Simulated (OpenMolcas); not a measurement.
# InSiH3ClO (SMILES [SiH3][O][In][Cl]): a chain of runs, part 2 of 3

OpenMolcas 26.06. Earlier steps stand in the parts before.

### 5 An energy scan at SC-NEVPT2(3,3)/ANO-RCC-VDZP (DKH2, RICD fitting, pt2 variant SC-NEVPT2) (run 4)

File step4.inp:

```
>>> COPY $CurrDir/step2.RasOrb $Project.RasOrb
>>> ForEach K in (1, 2, 3, 4, 5, 6, 7, 8, 9)

&GATEWAY
 Coord
 $CurrDir/point$K.xyz
 Basis
 ANO-RCC-VDZP
 Group
 NoSym
 RICD

&SEWARD

&RASSCF
 FileOrb
 $Project.RasOrb
 Spin
 2
 Nactel
 3 0 0
 Inactive
 44
 Ras2
 3
 OrbListing
 Nothing

&CASPT2
 SC-NEVPT2
 Frozen
 29
>>> EndDo
```

Started as:

```console
$ export MOLCAS_MEM=1860
$ pymolcas step4.inp > step4.log
```

Log:

```text
--- Start Module: gateway ---

                                              &GATEWAY

                       available to each process: 1.9 GB of memory, 1 thread

++    Symmetry information:
      ---------------------

                    Character Table for C1

                             E
                    a        1  x, y, xy, Rz, z, xz, Ry, yz, Rx, I
--

++    Basis set information:
      ----------------------

      Basis set label: SI.ANO-RCC...4S3P1D.

      Electronic valence basis set:
      ------------------
      Associated Effective Charge  14.000000 au
      Associated Actual Charge     14.000000 au
      Nuclear Model: Point charge

      Shell  nPrim  nBasis  Cartesian Spherical Contaminant
         s      17       4        X
         p      12       3        X
         d       5       1                 X

      Basis set label: O.ANO-RCC...3S2P1D.

      Electronic valence basis set:
      ------------------
      Associated Effective Charge   8.000000 au
      Associated Actual Charge      8.000000 au
      Nuclear Model: Point charge

      Shell  nPrim  nBasis  Cartesian Spherical Contaminant
         s      14       3        X
         p       9       2        X
         d       4       1                 X

      Basis set label: IN.ANO-RCC...6S5P3D1F.

      Electronic valence basis set:
      ------------------
      Associated Effective Charge  49.000000 au
      Associated Actual Charge     49.000000 au
      Nuclear Model: Point charge

      Shell  nPrim  nBasis  Cartesian Spherical Contaminant
         s      22       6        X
         p      19       5        X
         d      13       3                 X
         f       5       1                 X

      Basis set label: CL.ANO-RCC...4S3P1D.

      Electronic valence basis set:
      ------------------
      Associated Effective Charge  17.000000 au
      Associated Actual Charge     17.000000 au
      Nuclear Model: Point charge

      Shell  nPrim  nBasis  Cartesian Spherical Contaminant
         s      17       4        X
         p      12       3        X
         d       5       1                 X

      Basis set label: H.ANO-RCC...2S1P.

      Electronic valence basis set:
      ------------------
      Associated Effective Charge   1.000000 au
      Associated Actual Charge      1.000000 au
      Nuclear Model: Point charge

      Shell  nPrim  nBasis  Cartesian Spherical Contaminant
         s       8       2        X
         p       4       1        X
--

++    Molecular structure info:
      -------------------------

                    ************************************************
                    **** Cartesian Coordinates / bohr, angstrom ****
                    ************************************************

     Center  Label                x              y              z                     x              y              z
        1      SI1              0.066700       1.863459       0.805394              0.035296       0.986100       0.426196
        2      O2               0.384937      -0.834503       0.216374              0.203700      -0.441600       0.114500
        3      IN3             -0.826944      -3.256565      -2.401086             -0.437600      -1.723300      -1.270600
        4      CL4              0.624932      -7.432671      -1.967583              0.330700      -3.933200      -1.041200
        5      H5               0.973012       3.497883      -1.303730              0.514896       1.851000      -0.689904
        6      H6               1.554103       2.455321       3.112938              0.822396       1.299300       1.647296
        7      H7              -2.635609       2.508800       1.276124             -1.394704       1.327600       0.675296

                    ***************************************
                    *    InterNuclear Distances / bohr    *
                    ***************************************

               1 SI1           2 O2            3 IN3           4 CL4           5 H5            6 H6
    1 SI1      0.000000
    2 O2       2.779788        0.000000
    3 IN3      6.106943        3.766449        0.000000
    4 CL4      9.716947        6.954357        4.442491        0.000000
    5 H5       2.818004        4.628835        7.075776       10.956225        0.000000
    6 H6       2.808457        4.536516        8.288516       11.155601        4.575102        0.000000
    7 H7       2.817893        4.628655        7.073371       10.953795        4.544896        4.574979

               7 H7
    7 H7       0.000000

                    *******************************************
                    *    InterNuclear Distances / angstrom    *
                    *******************************************

               1 SI1           2 O2            3 IN3           4 CL4           5 H5            6 H6
    1 SI1      0.000000
    2 O2       1.471000        0.000000
    3 IN3      3.231655        1.993119        0.000000
    4 CL4      5.141987        3.680087        2.350865        0.000000
    5 H5       1.491223        2.449474        3.744339        5.797785        0.000000
    6 H6       1.486172        2.400621        4.386094        5.903290        2.421040        0.000000
    7 H7       1.491165        2.449379        3.743067        5.796498        2.405055        2.420974

               7 H7
    7 H7       0.000000

[... 146 lines left out ...]
                                         RASSCF iterations: Energy and convergence statistics
[... 23 lines left out ...]
      conf/sym  111     Coeff  Weight
[... 24 lines left out ...]
      Final state energy(ies):
[... 129 lines left out ...]
      Spin density orbitals for root   1 are written to the SPDORB.1 file
[... 93 lines left out ...]
      Reference energy:       -6704.3278367757
[... 16 lines left out ...]
      Total energy:           -6705.1177443799
[... 312 lines left out ...]
      Convergence after 18 iterations
[... 16 lines left out ...]
      Natural orbitals and occupation numbers for root  1
[... 23 lines left out ...]
::    RASSCF root number  1 Total energy:  -6704.35280367
[... 137 lines left out ...]
 ###    WARNING: User changed nr of frozen orbitals.                         ###
[... 84 lines left out ...]
      Total energy:           -6705.1498909094
[... 15 lines left out ...]
      Reference weight:           0.80901
[... 318 lines left out ...]
      Note: transformation to natural orbitals
[... 13 lines left out ...]
      *                                                    Final results                                                     *
[... 20 lines left out ...]
      Von Neumann Entropy (Root   1) =  0.58630
[... 182 lines left out ...]
      Imaginary shift                            0.00
[... 40 lines left out ...]
      Reference weight:           0.80324
[... 27 lines left out ...]
::    SC-NEVPT2 Root  1     Total energy:  -6705.14236344
[... 307 lines left out ...]
      printout of CI-coefficients larger than  0.05 for root  1
[... 14 lines left out ...]
++    Final optimization conditions:
[... 46 lines left out ...]
      Dipole Moment (debye):
[... 171 lines left out ...]
 Compute H0 matrices for state    1
[... 29 lines left out ...]
  FINAL SC-NEVPT2 RESULT:
[... 238 lines left out ...]
      Nuclear repulsion energy =  486.21747315
[... 90 lines left out ...]
      energy=   -6704.247811
[... 15 lines left out ...]
      RASSCF energy for state  1                  -6704.24781085
[... 137 lines left out ...]
      Natural orbitals for root   1 are written to the RASORB.1 file
[... 92 lines left out ...]
  FINAL PC-NEVPT2 RESULT:
[... 15 lines left out ...]
      Reference energy:       -6704.2478108496
[... 304 lines left out ...]
                                         RASSCF iterations: Energy and convergence statistics
[... 23 lines left out ...]
      conf/sym  111     Coeff  Weight
[... 25 lines left out ...]
      Final state energy(ies):
[... 129 lines left out ...]
      Spin density orbitals for root   1 are written to the SPDORB.1 file
[... 93 lines left out ...]
      Reference energy:       -6704.2030483289
[... 16 lines left out ...]
      Total energy:           -6704.9898080358
[... 312 lines left out ...]
      Convergence after 18 iterations
[... 21 lines left out ...]
      Natural orbitals and occupation numbers for root  1
[... 23 lines left out ...]
::    RASSCF root number  1 Total energy:  -6704.18586823
[... 138 lines left out ...]
 ###    WARNING: User changed nr of frozen orbitals.                         ###
[... 84 lines left out ...]
      Total energy:           -6704.9564421478
[... 15 lines left out ...]
      Reference weight:           0.80690
[... 318 lines left out ...]
      Note: transformation to natural orbitals
[... 14 lines left out ...]
      *                                                    Final results                                                     *
[... 20 lines left out ...]
      Von Neumann Entropy (Root   1) =  1.48877
[... 183 lines left out ...]
      Imaginary shift                            0.00
[... 40 lines left out ...]
      Reference weight:           0.80839
[... 27 lines left out ...]
::    SC-NEVPT2 Root  1     Total energy:  -6704.94759016
[... 307 lines left out ...]
      printout of CI-coefficients larger than  0.05 for root  1
[... 14 lines left out ...]
++    Final optimization conditions:
[... 46 lines left out ...]
      Dipole Moment (debye):
[... 77 lines left out ...]
      NBO located      1.000 non-bonded electrons on atom IN3
      NBO located      1.000 non-bonded electrons on atom IN3
      NBO located      1.000 non-bonded electrons on atom IN3
      NBO located      1.000 non-bonded electrons on atom IN3
      NBO located      1.000 non-bonded electrons on atom IN3
      NBO located      1.010 non-bonded electrons on atom CL4
      NBO located      0.998 non-bonded electrons on atom CL4
      NBO located      1.000 non-bonded electrons on atom CL4
      NBO located      1.000 non-bonded electrons on atom CL4
      NBO located      1.000 non-bonded electrons on atom CL4
      NBO located      1.000 non-bonded electrons on atom CL4
      NBO located      1.000 non-bonded electrons on atom CL4
      The remaining    9.972 electrons are to be considered as diffuse
--

--

      Average orbitals are written to the RASORB file
      Natural orbitals for root   1 are written to the RASORB.1 file
      Spin density orbitals for root   1 are written to the SPDORB.1 file

--- Stop Module: rasscf /rc=_RC_ALL_IS_WELL_ ---
--- Module rasscf spent 5 seconds ---

--- Start Module: caspt2 ---

                                              &CASPT2

                       available to each process: 1.9 GB of memory, 1 thread

 ###############################################################################
 ###    WARNING: User changed nr of frozen orbitals.                         ###
 ###############################################################################

++    Wave function specifications:
      -----------------------------

      Number of closed shell electrons          30
      Number of electrons in active shells       3
      Max number of holes in RAS1 space          0
      Max number of electrons in RAS3 space      0
      Number of inactive orbitals               15
      Number of active orbitals                  3
      Number of secondary orbitals              61
      Spin quantum number                      0.5
      State symmetry                             1
      Number of CSFs                             8
      Number of CASSCF root(s) available         1
      NEVPT2 state passed to geometry opt.       1
      A file JOBMIX will be created
      This is a CASSCF or RASSCF reference function
--

++    Orbital specifications:
      -----------------------

      Symmetry species                           1
                                                 a
      Frozen orbitals                           29
      Inactive orbitals                         15
      Active orbitals                            3
      Secondary orbitals                        61
      Deleted orbitals                           0
      Number of basis functions                108
--

++    NEVPT2 specifications:
      ----------------------

      Type of calculation                        SS-NEVPT2
      Internal contraction for energies          partially and strongly contracted
                                                 (PC-NEVPT2 and SC-NEVPT2)
      Denominator threshold for SC-NEVPT2        1.00E-09
      Fock operator                              state-specific
      0th-order Hamiltonian                      DYALL
      IPEA shift                                 0.00
      Real shift                                 0.00
      Imaginary shift                            0.00
      The input orbitals will be transformed to quasi-canonical
--

--------------------------------------------------------------------------------
 Estimated memory requirements:
  POLY3 :                   250248
  RHS:                      728804
  SIGMA :                   703840
  PRPCTL:                        0
 Available workspace:    232484808

++ NEVPT2 computation for group   1

********************************************************************************
 Multi-State initialization phase begins for group   1
--------------------------------------------------------------------------------
********************************************************************************
 Compute H0 matrices for state    1
--------------------------------------------------------------------------------
--------------------------------------------------------------------------------
 H0 matrices have been computed.

********************************************************************************
  NEVPT2 EQUATION SOLUTION
--------------------------------------------------------------------------------

  Total nr of NEVPT2 parameters:
   Before reduction:      664083
   After  reduction:      654852

 Variance of |WF0>:       3.1794420133
-----------------------------------------------------------------------------------------------------------------------------

  FINAL PC-NEVPT2 RESULT:

      Reference energy:       -6704.1819785661
      E2 (Non-variational):      -0.7635006008
      E2 (Variational):          -0.7635006008
      Total energy:           -6704.9454791670
      Residual norm:              0.0000000000
      Reference weight:           0.80869

      Contributions to the PC-NEVPT2 correlation energy
      Active & Virtual Only:         -0.0009598687
      One Inactive Excited:          -0.1028092002
      Two Inactive Excited:          -0.6597315319

  FINAL SC-NEVPT2 RESULT:

      Reference energy:       -6704.1819785661
      E2 (Non-variational):      -0.7633954148
      E2 (Variational):          -0.7633954148
      Total energy:           -6704.9453739810
      Residual norm:              0.0000000000
      Reference weight:           0.80885

      Contributions to the SC-NEVPT2 correlation energy
      Active & Virtual only:         -0.0009595705
      One Inactive Excited:          -0.1027152135
      Two Inactive Excited:          -0.6597206308

   (Skip denominator check etc. with SC-NEVPT2 wavefunction)

   (Skipping property calculation,
    use PROP keyword to activate)
--

  Total SC-NEVPT2 energies:
::    SC-NEVPT2 Root  1     Total energy:  -6704.94537398

  A NEW JOBIPH FILE NAMED 'JOBMIX' IS PREPARED.
********************************************************************************
--- Stop Module: caspt2 /rc=_RC_ALL_IS_WELL_ ---
--- Module caspt2 spent 1 second ---

>>> END FOREACH

.##################.
.# Happy landing! #.
.##################.

    Timing: Wall=167.51 User=156.50 System=10.83
```

Wall time 2.8 min (1 thread of Intel Xeon 6975P-C (Granite Rapids), shared host); peak memory 0.37 GiB.

The scan, from its lowest point:

| O2–Si1 (Å) | energy (kJ/mol) |
| --- | --- |
| 1.471 | 81.2 |
| 1.634 | 0.0 |
| 1.798 | 16.5 |
| 2.043 | 106.9 |
| 2.370 | 253.4 |
| 2.778 | 417.1 |
| 3.269 | 505.5 |
| 3.922 | 527.9 |
| 4.903 | 533.7 |

(Part 2 of 3 ends here.)
